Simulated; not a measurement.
# CH6Al2OS: vertical energies of changing the electron count, by script

What does it cost to change the electron count of CH6Al2OS? Wanted for CH6Al2OS: vertical energies of changing the electron count. SMILES: [CH3][Al]([OH])[AlH][SH].

Computed with an electronic-structure code, driven from Python. Level of theory: r2SCAN0/def2-SVPD.

## Step 1: The structure

Bond lengths: C1–Al2 1.966 Å, Al2–O3 1.806 Å, Al2–Al4 2.515 Å, Al4–S5 2.320 Å, C1–H6 1.075 Å, C1–H7 1.157 Å, C1–H8 1.086 Å, O3–H9 1.026 Å, Al4–H10 1.531 Å, S5–H11 1.435 Å. Angles: C1–Al2–O3 118.7°, C1–Al2–Al4 122.2°, O3–Al2–Al4 119.0°, Al2–C1–H6 111.8°, Al2–C1–H7 106.5°, Al2–C1–H8 109.3°, H6–C1–H7 106.5°, H6–C1–H8 114.8°, H7–C1–H8 107.5°, Al2–O3–H9 108.1°, Al2–Al4–S5 116.8°, Al2–Al4–H10 121.2°, S5–Al4–H10 121.9°, Al4–S5–H11 91.3°.

No structure file is read: the coordinates are typed or built in the script.

## Step 2: The script

The input, ip.py:

```python
'''Vertical ionisation energy and electron affinity of CH6Al2OS.'''

import dft as az


def energy(molecule, charge=0, unpaired=0):
    calc = (
        molecule.calculation()
        .basis(gaussian='def2-SVPD')
        .functional('r2scan0')
    )
    if charge:
        calc = calc.charge(charge)
    if unpaired:
        calc = calc.spin('collinear', total=unpaired)
    return calc.run(threads=1).report['free_energy_ev']


def main() -> None:
    geometry_ang = [
        ('C', (-1.2035, -1.3881, 0.6227)),
        ('Al', (0.4748, -0.3651, 0.6707)),
        ('O', (1.5317, -0.4999, 2.1293)),
        ('Al', (1.2255, 1.0725, -1.2515)),
        ('S', (-0.2095, 1.2227, -3.0688)),
        ('H', (-1.3848, -1.9022, 1.549)),
        ('H', (-2.056, -0.6145, 0.5035)),
        ('H', (-1.212, -2.0218, -0.2598)),
        ('H', (1.2714, 0.2487, 2.7808)),
        ('H', (2.5337, 1.8657, -1.1845)),
        ('H', (-0.906, 2.3251, -2.4706)),
    ]
    system = az.Crystal.molecule()
    for symbol, xyz in geometry_ang:
        system = system.atom(symbol, xyz)

    # delta-SCF style differences, no relaxation
    parent = energy(system, 0, 0)
    cation = energy(system, 1, 1)
    print(f'E(N)   = {parent:.5f} eV')
    print(f'E(N-1) = {cation:.5f} eV  (1 unpaired)')
    print(f'vertical ionisation energy {cation - parent:.3f} eV')
    anion = energy(system, -1, 1)
    print(f'E(N+1) = {anion:.5f} eV  (1 unpaired)')
    print(f'vertical electron affinity {parent - anion:.3f} eV' + ('' if anion < parent else ' (unbound in this basis)'))
    print(f'fundamental gap IP - EA = {cation + anion - 2 * parent:.3f} eV')


if __name__ == '__main__':
    main()
```

## Step 3: What the engine is handed

The package turns the script's settings into the engine's input (first run):

```yaml
crystal:
  periodic: [false, false, false]
  atoms:
    - { symbol: C, position_ang: [-1.2035, -1.3881, 0.6227] }
    - { symbol: Al, position_ang: [0.4748, -0.3651, 0.6707] }
    - { symbol: O, position_ang: [1.5317, -0.4999, 2.1293] }
    - { symbol: Al, position_ang: [1.2255, 1.0725, -1.2515] }
    - { symbol: S, position_ang: [-0.2095, 1.2227, -3.0688] }
    - { symbol: H, position_ang: [-1.3848, -1.9022, 1.549] }
    - { symbol: H, position_ang: [-2.056, -0.6145, 0.5035] }
    - { symbol: H, position_ang: [-1.212, -2.0218, -0.2598] }
    - { symbol: H, position_ang: [1.2714, 0.2487, 2.7808] }
    - { symbol: H, position_ang: [2.5337, 1.8657, -1.1845] }
    - { symbol: H, position_ang: [-0.906, 2.3251, -2.4706] }
basis:
  gaussian:
    orbitals: def2-SVPD
hamiltonian:
  xc: r2scan0
```

## Step 4: The run

Launch:

```bash
python ip.py
```

The program printed:

```text
E(N)   = -27198.67540 eV
E(N-1) = -27190.29405 eV  (1 unpaired)
vertical ionisation energy 8.381 eV
E(N+1) = -27200.14983 eV  (1 unpaired)
vertical electron affinity 1.474 eV
fundamental gap IP - EA = 6.907 eV
```

Wall time 1.7 min (1 thread of Arm Neoverse V1, shared host); peak memory 0.71 GiB.

## Step 5: Inputs of later runs

The engine's inputs for the other runs:

Run 2, against run 1:

```diff
@@ -19,0 +20,4 @@
+magnetization:
+  spin_polarized: true
+  initial_magnetization: 1.0
+total_charge: 1.0
```

Run 3, against run 1:

```diff
@@ -19,0 +20,4 @@
+magnetization:
+  spin_polarized: true
+  initial_magnetization: 1.0
+total_charge: -1.0
```

Lines on the test bed's own set-up are left out of the output.

## Step 6: The engine's runs

From the records of these 3 runs:

```
run               system  unpaired or total moment  energy (eV)  <S²>  SCF cycles  CPU time (s)
  1             CH6Al2OS                   not set  -27198.6754  0.00          18            16
  2  CH6Al2OS, charge +1                         1  -27190.2940  0.77          29            42
  3  CH6Al2OS, charge -1                         1  -27200.1498  0.76          19            38
```

Totals carry meaning only in balanced differences at one level of theory.

## Step 7: Outcome

| quantity | value |
| --- | --- |
| vertical ionisation energy | 8.381 eV |
| vertical electron affinity | 1.474 eV |
| runs compared | 3 |

**Reading.** The ionisation energy is a difference of two total energies at the neutral geometry. The anion lies below the neutral molecule at this geometry. At this unrelaxed geometry removing an electron costs 8.38 eV and adding one releases 1.47 eV. The geometry is a force-field or estimated start, not a minimum of this method, and the basis set is short of its limit. All parts are taken at fixed geometry, without zero-point energy. At an unrelaxed start these energies can be a whole eV from those at the minimum, and a small affinity can change sign.
